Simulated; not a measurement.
# ScCo2: a trial structure relaxed

Aim: relax a trial structure of ScCo2 and see where it ends.

Program: an electronic-structure code. Level of theory: DFT PBE, scalar-relativistic, plane waves, PAW. These are calculated values, not measurements.

## 1. The structure to begin with

Symmetry: P4/mmm, No. 123, tetragonal system. The conventional cell has a = 3.186 Å, b = 3.186 Å, c = 4.768 Å, α = 90.00°, β = 90.00°, γ = 90.00°. Sc (site symmetry 4/mmm) is surrounded by 4 Co at 2.25 Å. Co (site symmetry 4/mmm) has 2 Co at 2.38 Å as nearest neighbours. Co (site symmetry 4/mmm) has 4 Sc at 2.25 Å and 2 Co at 2.38 Å as nearest neighbours.

Coordinates:

```xyz
3
Lattice="3.1863 0.0000 0.0000 0.0000 3.1863 0.0000 0.0000 0.0000 4.7679" Properties=species:S:1:pos:R:3 pbc="T T T"
Sc    0.0000    0.0000    0.0000
Co    1.5931    1.5931    2.3839
Co    1.5931    1.5931    0.0000
```

Recipe of the guess: random cell by space group and Wyckoff sites (P4/mmm, No. 123). The dimensions are guesses.

## 2. Probe: one point on a coarse mesh

The input, input.yaml:

```yaml
crystal:
  lattice:
    - [3.18628657, 0.0, 0.0]
    - [0.0, 3.18628657, 0.0]
    - [0.0, 0.0, 4.76787178]
  atoms:
    - { symbol: Sc, position: [0.0, 0.0, 0.0] }
    - { symbol: Co, position: [0.5, 0.5, 0.5], spin: 3.0 }
    - { symbol: Co, position: [0.5, 0.5, 0.0], spin: 3.0 }
basis:
  ecutwfc: 420
kpoints:
  mp_grid: { grid: [6, 6, 4] }
hamiltonian:
  xc: pbe
scf:
  occupations: { method: gaussian, width: 0.1 }
  lower_state_search: "off"
output:
  forces: true
  stress: true
  eigenvalues: true
  populations: true
magnetization:
  spin_polarized: true
```

Launch:

```bash
$ dft run input.yaml --threads 1 --pin off --max-ram 2560MiB --backend cpu --events-out ev --progress --plain --runs-dir out
```

Standard output, shortened:

```text
[...]
SCF converged after 23 iterations
Magnetization: 2.3508 μB (23.6754 up, 21.3246 down)
Absolute magnetization: 2.8336 μB (∫|ρ↑−ρ↓|, with the PAW one-centre terms)
Spin contamination: 0.1044 ħ² per cell (⟨S²⟩ above its minimum at these occupations)
Per-site moments (μB) at R_I (Å): [(-0.07002892919507876, 0.9293809966858829), (2.004413792927276, 0.983373554625), (0.5281391883564177, 0.9293809966858829)]
Free energy (F): -12385.810965 eV
[...]
E sigma→0 (E₀):  -12385.802419 eV
Entropy (-TS):   -0.017091 eV (-5.697 meV/atom)
Fermi energy:    12.437179 eV
[...]
--- Forces (eV/Å), atoms counted from 1 ---
  atom   1  Sc    -0.00000000     0.00000000     0.00000000
  atom   2  Co     0.00000000    -0.00000000    -0.00000000
  atom   3  Co     0.00000000    -0.00000000    -0.00000000
[...]
--- Stress (GPa, compression-positive) ---
       20.032408      -0.000000       0.000000
       -0.000000      20.032408       0.000000
        0.000000       0.000000     -10.748356
  P = ⅓ Tr σ = 9.7722 GPa (97.722 kbar)
--- Band table (eV; the first three rows and the last of 60) ---
[...]
--- Löwdin populations: 3 sites ---
  site symbol       q [e]    m [muB]
     0     Sc     10.9249    -0.1883
     1     Co     16.6934     2.0566
     2     Co     16.9862     0.5591
  spilling = 0.008788 (of n_electrons = 45.000000)
```

Wall time 11 s (1 thread of Intel Xeon Platinum 8375C at 2.90GHz (Ice Lake), shared host); peak memory 0.43 GiB.

Site by site:

| atom | moment in the atom's sphere (μB) | Löwdin electrons |
| --- | --- | --- |
| Sc1 | -0.07 | 10.92 |
| Co2 | 2.00 | 16.69 |
| Co3 | 0.53 | 16.99 |

The Löwdin counts miss 0.40 of the 45 electrons, which the atomic orbitals do not span, so they are no charges.

From the probe: pressure 9.8 GPa, largest force 0.00 eV/Å, gap on this mesh none (metal). A guess like this is first relaxed loosely on the coarse mesh.

## 3. Coarse relaxation

Edit input.yaml of step 2 so:

```diff
@@ -25 +25,6 @@
   spin_polarized: true
+relax:
+  adjacent_minimum: "off"
+  f_tol: 0.04
+  max_steps: 70
+  cell: { stress_tol: 0.4 }
```

Launch:

```bash
$ dft run input.yaml --threads 1 --pin off --max-ram 2560MiB --backend cpu --events-out ev --progress --plain --runs-dir out
```

Standard output:

```text
Warning: RAYON_NUM_THREADS=1 ignored (pool sized by the plan → 1); use --threads N
Engine: dft, x86_64-unknown-linux-gnu
Pseudopotentials: kind: paw
Pseudopotential: Sc, paw, valence charge 11, recommended cutoff 420 eV (normal), Sc.paw
Pseudopotential: Co, paw, valence charge 17, recommended cutoff 420 eV (normal), Co.paw
Functional definition: PBE
  parameter kappa = 0.804
  parameter beta = 0.06672455060314922
  exchange = pbe_x(kappa = kappa, mu = beta*pi^2/3)
  correlation = pbe_c(beta = beta)
Crystal: 3 atoms, lattice volume = 48.405 Å³
Basis set: ecut = 420 eV, 951 PW (Γ), exchange–correlation on 48×48×64 points (8 copies of the dense FFT grid, shifted against one another)
Bands: 31, of which v1, the nominal top of the filled ones, is band 23 counted from 1 (22 counted from 0)
Symmetry: 16 space group operations
Space group: P4/mmm (ITA 123), of the structure as read, at distance tolerance 3.6e-5 Å
Magnetic group: BNS 123.339 (UNI 999), of the structure as read, at distance tolerance 3.6e-5 Å
k-points: 30 of 144
Non-local potential: Sc, projectors of the file, l = 0: 3, l = 1: 2, l = 2: 3, l = 3: 1
Non-local potential: Co, projectors of the file, l = 0: 3, l = 1: 2, l = 2: 3, l = 3: 1
PAW form: soft (Blöchl's): semilocal exchange-correlation on the pseudo side does not see the compensation charge
PAW one-centre angular grid: Sc, 590 points (default); XC on 64 Gauss nodes
PAW one-centre angular grid: Co, 590 points (default); XC on 64 Gauss nodes
Initial density: superposition of atomic densities (chi_scale 0.1, normalization cell)
Starting moments: Σ|m| = 6 μB on 2 of 3 sites
Initial wavefunctions: pseudopotential atomic-orbital guess
Functional: x = pbe(κ = 0.804, μ = 0.2195149727645171), c = pbe(β = 0.06672455060314922)
SCF iter   1: F=—  HF=-12387.846830 eV  |F-HF|=—  |Δ(HF+E_count)|=         —  Δρ=2.88e-1 (↑6.51e-2 ↓2.88e-1)  dr2=4.33e1  dr2_m=1.12e1  M=3.724 μB ∫|m|=4.091 μB  β_m=0.30  ethr=3.10e-3  ⟨swp⟩=5.0  Hψ=6367  notcnv=0
preconditioner: auto → Kerker (q_TF=auto, 2.695 Å⁻¹)  [metal: Δε(μ)=0.008 eV  Ē_g=6.451 eV  σ=0.100 eV  W_gap=0.04  n_scr=16 (ndim 8)  ℏωp=24.5 eV  f_vac=0.000  D(μ)=5.46/eV (n_scr^D=74)]
spin=Collinear: Kerker preconditioning applied to the charge; magnetization (m = ρ↑ − ρ↓) channel mixes plain (no charge-response kernel on spin).
SCF iter   2: F=—  HF=-12388.304293 eV  |F-HF|=—  |Δ(HF+E_count)|=   4.57e-1  Δρ=3.42e-1 (↑1.60e-1 ↓3.42e-1)  dr2=6.24e1  dr2_m=1.21e1  M=2.636 μB ∫|m|=3.275 μB  β_m=0.30  ethr=3.10e-3  ⟨swp⟩=3.0  Hψ=4403  notcnv=0  defer=117
SCF iter   3: F=—  HF=-12385.820443 eV  |F-HF|=—  |Δ(HF+E_count)|=    2.48e0  Δρ=1.71e-1 (↑1.03e-1 ↓1.71e-1)  dr2=1.13e1  dr2_m=7.23e0  M=3.167 μB ∫|m|=4.093 μB  β_m=0.30  ethr=3.10e-3  ⟨swp⟩=2.8  Hψ=4211  notcnv=0  defer=122
SCF iter   4: F=—  HF=-12385.197053 eV  |F-HF|=—  |Δ(HF+E_count)|=   6.23e-1  Δρ=1.05e-1 (↑1.03e-1 ↓1.05e-1)  dr2=1.02e0  dr2_m=4.74e0  M=2.970 μB ∫|m|=3.941 μB  β_m=0.30  ethr=3.10e-3  ⟨swp⟩=2.0  Hψ=2720  notcnv=0  defer=118
SCF iter   5: F=—  HF=-12385.842294 eV  |F-HF|=—  |Δ(HF+E_count)|=   6.45e-1  Δρ=1.96e-1 (↑9.08e-2 ↓1.96e-1)  dr2=2.06e1  dr2_m=5.64e0  M=2.621 μB ∫|m|=3.485 μB  β_m=0.30  ethr=2.26e-3  ⟨swp⟩=2.8  Hψ=3322  notcnv=0  defer=117
SCF iter   6: F=—  HF=-12385.302803 eV  |F-HF|=—  |Δ(HF+E_count)|=   5.39e-1  Δρ=8.55e-2 (↑8.22e-2 ↓8.55e-2)  dr2=6.90e-1  dr2_m=2.96e0  M=2.706 μB ∫|m|=3.773 μB  β_m=0.30  ethr=2.26e-3  ⟨swp⟩=2.0  Hψ=2693  notcnv=0  defer=115
SCF iter   7: F=—  HF=-12385.504472 eV  |F-HF|=—  |Δ(HF+E_count)|=   2.02e-1  Δρ=7.29e-2 (↑7.29e-2 ↓5.19e-2)  dr2=8.18e-1  dr2_m=1.59e0  M=2.707 μB ∫|m|=3.722 μB  β_m=0.30  ethr=1.53e-3  ⟨swp⟩=2.0  Hψ=2322  notcnv=0  defer=115
Mixer restart at iter 7: flushing history
spin-set hold released at iteration 7 (the charge has settled, or the pull on large starting moments outlasts its swing): the magnetisation degrees of freedom join the quasi-Newton model from the next iteration; the mixer history was flushed
SCF iter   8: F=—  HF=-12385.684233 eV  |F-HF|=—  |Δ(HF+E_count)|=   1.80e-1  Δρ=8.91e-2 (↑4.07e-2 ↓8.91e-2)  dr2=2.12e0  dr2_m=1.50e0  M=2.715 μB ∫|m|=3.654 μB  β_m=0.42  ethr=1.53e-3  ⟨swp⟩=2.0  Hψ=2659  notcnv=0  defer=115
SCF iter   9: F=—  HF=-12386.243856 eV  |F-HF|=—  |Δ(HF+E_count)|=   5.60e-1  Δρ=1.66e-1 (↑6.85e-2 ↓1.66e-1)  dr2=1.89e1  dr2_m=2.45e0  M=2.354 μB ∫|m|=3.148 μB  β_m=0.08  ethr=1.53e-3  ⟨swp⟩=2.3  Hψ=3319  notcnv=0  defer=115  recentre
SCF iter  10: F=—  HF=-12385.686804 eV  |F-HF|=—  |Δ(HF+E_count)|=   5.57e-1  Δρ=4.36e-2 (↑3.92e-2 ↓4.36e-2)  dr2=2.48e-1  dr2_m=6.89e-1  M=2.631 μB ∫|m|=3.517 μB  β_m=0.15  ethr=1.53e-3  ⟨swp⟩=2.0  Hψ=2969  notcnv=0  defer=117
SCF iter  11: F=—  HF=-12385.793749 eV  |F-HF|=—  |Δ(HF+E_count)|=   1.07e-1  Δρ=1.84e-2 (↑1.04e-2 ↓1.84e-2)  dr2=7.33e-2  dr2_m=8.41e-2  M=2.433 μB ∫|m|=3.133 μB  β_m=0.60  ethr=5.51e-4  ⟨swp⟩=2.0  Hψ=2664  notcnv=0  defer=117
SCF iter  12: F=—  HF=-12385.815800 eV  |F-HF|=—  |Δ(HF+E_count)|=   2.21e-2  Δρ=2.48e-2 (↑3.36e-3 ↓2.48e-2)  dr2=3.37e-1  dr2_m=6.02e-2  M=2.424 μB ∫|m|=3.017 μB  β_m=0.80  ethr=1.63e-4  ⟨swp⟩=1.6  Hψ=2226  notcnv=0  defer=117
SCF iter  13: F=—  HF=-12385.806165 eV  |F-HF|=—  |Δ(HF+E_count)|=   9.64e-3  Δρ=4.12e-3 (↑4.12e-3 ↓3.58e-3)  dr2=1.72e-3  dr2_m=5.67e-3  M=2.371 μB ∫|m|=2.920 μB  β_m=0.84  ethr=1.63e-4  ⟨swp⟩=1.9  Hψ=2126  notcnv=0  defer=117
SCF iter  14: F=—  HF=-12385.808879 eV  |F-HF|=—  |Δ(HF+E_count)|=   2.71e-3  Δρ=3.19e-3 (↑3.10e-3 ↓3.19e-3)  dr2=1.17e-2  dr2_m=3.76e-4  M=2.359 μB ∫|m|=2.866 μB  β_m=0.84  ethr=3.81e-6  ⟨swp⟩=2.1  Hψ=2793  notcnv=0  defer=117
SCF iter  15: F=—  HF=-12385.809540 eV  |F-HF|=—  |Δ(HF+E_count)|=   6.61e-4  Δρ=2.13e-3 (↑2.13e-3 ↓1.40e-3)  dr2=1.74e-3  dr2_m=7.15e-4  M=2.350 μB ∫|m|=2.822 μB  β_m=0.92  ethr=3.81e-6  ⟨swp⟩=2.0  Hψ=3167  notcnv=0  defer=117
SCF iter  16: F=—  HF=-12385.809906 eV  |F-HF|=—  |Δ(HF+E_count)|=   3.66e-4  Δρ=1.58e-3 (↑4.72e-4 ↓1.58e-3)  dr2=7.80e-4  dr2_m=2.25e-4  M=2.354 μB ∫|m|=2.846 μB  β_m=0.96  ethr=3.81e-6  ⟨swp⟩=1.6  Hψ=1960  notcnv=0  defer=114
SCF iter  17: F=—  HF=-12385.811632 eV  |F-HF|=—  |Δ(HF+E_count)|=   1.73e-3  Δρ=4.13e-3 (↑3.07e-3 ↓4.13e-3)  dr2=1.93e-2  dr2_m=7.71e-4  M=2.346 μB ∫|m|=2.844 μB  β_m=0.98  ethr=1.73e-6  ⟨swp⟩=2.0  Hψ=3112  notcnv=0  defer=114  recentre
SCF iter  18: F=—  HF=-12385.811006 eV  |F-HF|=—  |Δ(HF+E_count)|=   6.26e-4  Δρ=1.26e-3 (↑1.01e-3 ↓1.26e-3)  dr2=1.74e-3  dr2_m=6.55e-5  M=2.350 μB ∫|m|=2.839 μB  β_m=0.90  ethr=1.73e-6  ⟨swp⟩=2.0  Hψ=2346  notcnv=0  defer=114
SCF iter  19: F=—  HF=-12385.810962 eV  |F-HF|=—  |Δ(HF+E_count)|=   4.41e-5  Δρ=4.59e-4 (↑2.14e-4 ↓4.59e-4)  dr2=1.22e-4  dr2_m=1.91e-5  M=2.352 μB ∫|m|=2.837 μB  β_m=0.95  ethr=1.73e-6  ⟨swp⟩=2.0  Hψ=1931  notcnv=0  defer=114
SCF iter  20: F=—  HF=-12385.810960 eV  |F-HF|=—  |Δ(HF+E_count)|=   1.90e-6  Δρ=1.49e-4 (↑8.20e-5 ↓1.49e-4)  dr2=1.47e-5  dr2_m=1.31e-6  M=2.351 μB ∫|m|=2.834 μB  β_m=0.94  ethr=2.71e-7  ⟨swp⟩=2.0  Hψ=2177  notcnv=0  defer=114
SCF iter  21: F=—  HF=-12385.810965 eV  |F-HF|=—  |Δ(HF+E_count)|=   4.87e-6  Δρ=7.24e-5 (↑4.95e-5 ↓7.24e-5)  dr2=4.83e-6  dr2_m=2.10e-7  M=2.351 μB ∫|m|=2.834 μB  β_m=0.89  ethr=3.27e-8  ⟨swp⟩=2.0  Hψ=2182  notcnv=0  defer=114
SCF iter  22: F=—  HF=-12385.810965 eV  |F-HF|=—  |Δ(HF+E_count)|=   3.05e-7  Δρ=3.61e-5 (↑3.26e-5 ↓3.61e-5)  dr2=1.74e-6  dr2_m=6.33e-9  M=2.351 μB ∫|m|=2.834 μB  β_m=0.82  ethr=1.07e-8  ⟨swp⟩=1.0  Hψ=1744  notcnv=0  defer=114
SCF iter  23: F=-12385.810965 eV  HF=-12385.810965 eV  |F-HF|=8.43e-8  |Δ(HF+E_count)|=   1.22e-7  Δρ=8.62e-6 (↑6.91e-6 ↓8.62e-6)  dr2=9.84e-8  dr2_m=1.12e-9  M=2.351 μB ∫|m|=2.833 μB  ethr=2.22e-10  ⟨swp⟩=8.8  Hψ=7874  notcnv=0
SCF 1 converged in 23 iterations: F = -12385.810965 eV  dr2 = 9.84e-8
relax step   1: F+E_penalty+E_count = -12385.81096460 eV  Δ(F+E_penalty+E_count) = +0.000e0 eV  max|allowed force component| = 1.239e-27 eV/Å  Δτ_max = 0.0000 Å  P = +9.772 GPa  Ω = 48.405 Å³  (23 SCF iters, dr2 threshold 1.00e-7 eV, accepted)
[... from here on, the SCF cycles and remarks between the steps are left out ...]
relax step   2: F+E_penalty+E_count = -12386.21886786 eV  Δ(F+E_penalty+E_count) = -4.079e-1 eV  max|allowed force component| = 4.641e-29 eV/Å  Δτ_max = 0.0000 Å  P = +4.896 GPa  Ω = 50.507 Å³  energy of the carried Pulay correction = -1.246e-3 eV  (23 SCF iters, dr2 threshold 3.00e-7 eV, accepted)
relax step   3: F+E_penalty+E_count = -12386.46492135 eV  Δ(F+E_penalty+E_count) = -2.461e-1 eV  max|allowed force component| = 8.954e-29 eV/Å  Δτ_max = 0.0000 Å  P = +3.293 GPa  Ω = 51.322 Å³  energy of the carried Pulay correction = -1.764e-3 eV  (15 SCF iters, dr2 threshold 3.00e-7 eV, accepted)
relax step   4: F+E_penalty+E_count = -12386.49039480 eV  Δ(F+E_penalty+E_count) = -2.547e-2 eV  max|allowed force component| = 8.415e-30 eV/Å  Δτ_max = 0.0000 Å  P = -0.684 GPa  Ω = 53.394 Å³  energy of the carried Pulay correction = -2.894e-3 eV  (14 SCF iters, dr2 threshold 3.00e-7 eV, accepted)
relax step   5: F+E_penalty+E_count = -12386.49137500 eV  Δ(F+E_penalty+E_count) = -9.802e-4 eV  max|allowed force component| = 8.152e-29 eV/Å  Δτ_max = 0.0000 Å  P = +0.106 GPa  Ω = 52.987 Å³  energy of the carried Pulay correction = -2.682e-3 eV  (9 SCF iters, dr2 threshold 3.00e-7 eV, accepted)
relax step   6: F+E_penalty+E_count = -12386.51442992 eV  Δ(F+E_penalty+E_count) = -2.305e-2 eV  max|allowed force component| = 4.944e-29 eV/Å  Δτ_max = 0.0000 Å  P = +1.083 GPa  Ω = 52.987 Å³  stress off target by 1.39e0 GPa  SCF on the basis re-selected at this cell (its energy is not comparable with the rows above)  (12 SCF iters)
relax step   7: F+E_penalty+E_count = -12386.51708735 eV  Δ(F+E_penalty+E_count) = -2.657e-3 eV  max|allowed force component| = 2.104e-29 eV/Å  Δτ_max = 0.0000 Å  P = +0.223 GPa  Ω = 53.566 Å³  energy of the carried Pulay correction = -3.207e-4 eV  (10 SCF iters, dr2 threshold 3.00e-7 eV, accepted)
relax step   8: F+E_penalty+E_count = -12386.51738513 eV  Δ(F+E_penalty+E_count) = -2.978e-4 eV  max|allowed force component| = 8.809e-30 eV/Å  Δτ_max = 0.0000 Å  P = +0.215 GPa  Ω = 53.566 Å³  stress off target by 3.01e-1 GPa  SCF on the basis re-selected at this cell (its energy is not comparable with the rows above)  (9 SCF iters)
basis re-selected at this cell: Δ(F+E_penalty+E_count) = -2.978e-4 eV, ΔP = -0.008 GPa vs the last step (what re-selecting the basis moved, of the pressure what is left beyond the Pulay correction that the steps carried, after the strain that the cell walked since its last selection, with what the two solves' SCF thresholds leave and, on support functions, any second-order correction that the steps lacked; it is no measure of the basis error at this ecutwfc). This SCF's stress stands 3.01e-1 GPa from its target on what of the cell is left free (relax.cell.stress_tol is 4.00e-1 GPa) and its largest allowed force component is 8.81e-30 eV/Å (relax.f_tol is 4.00e-2 eV/Å): within both
SCF converged after 9 iterations
Magnetization: 2.4994 μB (23.7497 up, 21.2503 down)
Absolute magnetization: 3.1690 μB (∫|ρ↑−ρ↓|, with the PAW one-centre terms)
Spin contamination: 0.1377 ħ² per cell (⟨S²⟩ above its minimum at these occupations)
Per-site moments (μB) at R_I (Å): [(-0.12261416832136066, 1.0182437994695652), (1.8462456814766495, 0.9065609459586238), (0.8625678016713394, 0.9065609459586238)]
Free energy (F): -12386.517385 eV
Harris-Foulkes:  -12386.517385 eV  (|F-HF|=1.03e-9)
Internal energy: -12386.505299 eV  (E = F + TS)
E sigma→0 (E₀):  -12386.511342 eV
Entropy (-TS):   -0.012086 eV (-4.029 meV/atom)
Fermi energy:    11.176947 eV
--- Per-component energies (eV) ---
  E_band       = -880.170692
  E_kinetic    = 1173.393411
  E_local      = -8615.809190  (includes V_loc(G=0)·N_el)
  E_nonlocal   = 1001.120062
  E_hartree    = 3605.363644
  E_xc         = -420.396032
  E_vxc        = -536.796897  (∫ρ·V_xc dr)
  E_paw        = -3996.092125  (= ΣΔE_a)
  E_vpaw       = -1112.809050  (= ΣTr[D̂ρ^β])
  E_aug_tail   = 0.000135  (compensation charges beyond the density's cutoff)
  E_ewald      = -5134.085205
  E_smearing   = -0.012086  (= −TS)
  E_closure    = 0.000000  (closes the sum)
  Σ components = -12386.517385   (vs F -12386.517385, Δ=0.00e0)
--- Forces (eV/Å), atoms counted from 1 ---
  atom   1  Sc    -0.00000000    -0.00000000     0.00000000
  atom   2  Co     0.00000000     0.00000000     0.00000000
  atom   3  Co     0.00000000     0.00000000     0.00000000
  max |Σ_I F_I| component: 2.47e-29 eV/Å
--- Stress (GPa, compression-positive) ---
        0.300983       0.000000       0.000000
        0.000000       0.300983       0.000000
        0.000000       0.000000       0.042836
  P = ⅓ Tr σ = 0.2149 GPa (2.149 kbar)
--- Band table (eV; the first three rows and the last of 60) ---
  k-point 0 ↑: bands = ["-84.8131", "-83.8678", "-48.3501", "-48.0116", "-48.0116", "-47.3967", "-47.0426", "-47.0426", "-37.9617", "-16.6633", "-16.5295", "-16.5295", "4.8157", "7.4062", "7.6998", "7.8849", "7.8849", "8.7278", "8.8961", "8.9800", "9.8226", "10.4839", "10.4839", "12.3544", "13.2729", "13.9491", "14.3454", "14.3454", "15.8302", "16.9524", "16.9524"]
[... 3 lines left out ...]
--- Relaxed structure (6 steps of the walk, 6 accepted, 2 SCFs on fresh bases) ---
  F+E_penalty+E_count = -12386.51738513 eV   max|allowed force component| = 8.809e-30 eV/Å   (the final SCF, on the basis selected at the relaxed cell)
  cell:  # Å, volume = 53.5659 Å³
    - [3.4909434933628343, 2.525719786367758e-34, -2.778291637661506e-33]
    - [-8.419065954559194e-35, 3.4909434933628343, 6.723742321912606e-34]
    - [-3.464466089241047e-33, 1.0061223486448298e-33, 4.395447010708479]
  atoms:
    - { symbol: Sc, position: [2.4364141197699897e-33, -3.854704100802741e-34, -4.207699195726631e-35] }
    - { symbol: Co, position: [0.5, 0.5, 0.5] }
    - { symbol: Co, position: [0.5, 0.5, 2.135407341831265e-35] }
--- Löwdin populations: 3 sites ---
  site symbol       q [e]    m [muB]
     0     Sc     10.7615    -0.2847
     1     Co     16.7616     1.9519
     2     Co     17.0575     0.9132
  spilling = 0.009319 (of n_electrons = 45.000000)
```

Wall time 62 s (1 thread of Intel Xeon Platinum 8375C at 2.90GHz (Ice Lake), shared host); peak memory 0.45 GiB.

The steps of the relaxation:

```
step  E - E(step 1) (eV/cell)  largest force component (eV/Å)  pressure (GPa)  volume (Å³)
   1                   0.0000                          0.0000            9.77        48.41
   2                  -0.4079                          0.0000            4.90        50.51
   3                  -0.6540                          0.0000            3.29        51.32
   4                  -0.6794                          0.0000           -0.68        53.39
   5                  -0.6804                          0.0000            0.11        52.99
   6                  -0.7035                          0.0000            1.08        52.99
   7                  -0.7061                          0.0000            0.22        53.57
   8                  -0.7064                          0.0000            0.21        53.57
```

Step 1 is the start. Steps 6, 8 each repeat the geometry before them on a plane-wave basis chosen anew, so the energy can jump there without any move.

|  | before | after | change |
| --- | --- | --- | --- |
| a (Å) | 3.186 | 3.491 | +9.6 % |
| b (Å) | 3.186 | 3.491 | +9.6 % |
| c (Å) | 4.768 | 4.395 | -7.8 % |
| volume (Å³/atom) | 16.14 | 17.86 | +10.7 % |
| shortest distance (Å) | 2.253 | 2.198 | -2.5 % |
| space group (0.01 Å) | P4/mmm | P4/mmm | same |

The run keeps the 16 symmetry operations of the start, so it could not have lowered the symmetry.

By site:

```
atom  moment in the atom's sphere (μB)  Löwdin electrons
 Sc1                             -0.12             10.76
 Co2                              1.85             16.76
 Co3                              0.86             17.06
```

The Löwdin counts miss 0.42 of the 45 electrons, which the atomic orbitals do not span, so they are no charges.

(Part 1 of 2 ends here.)
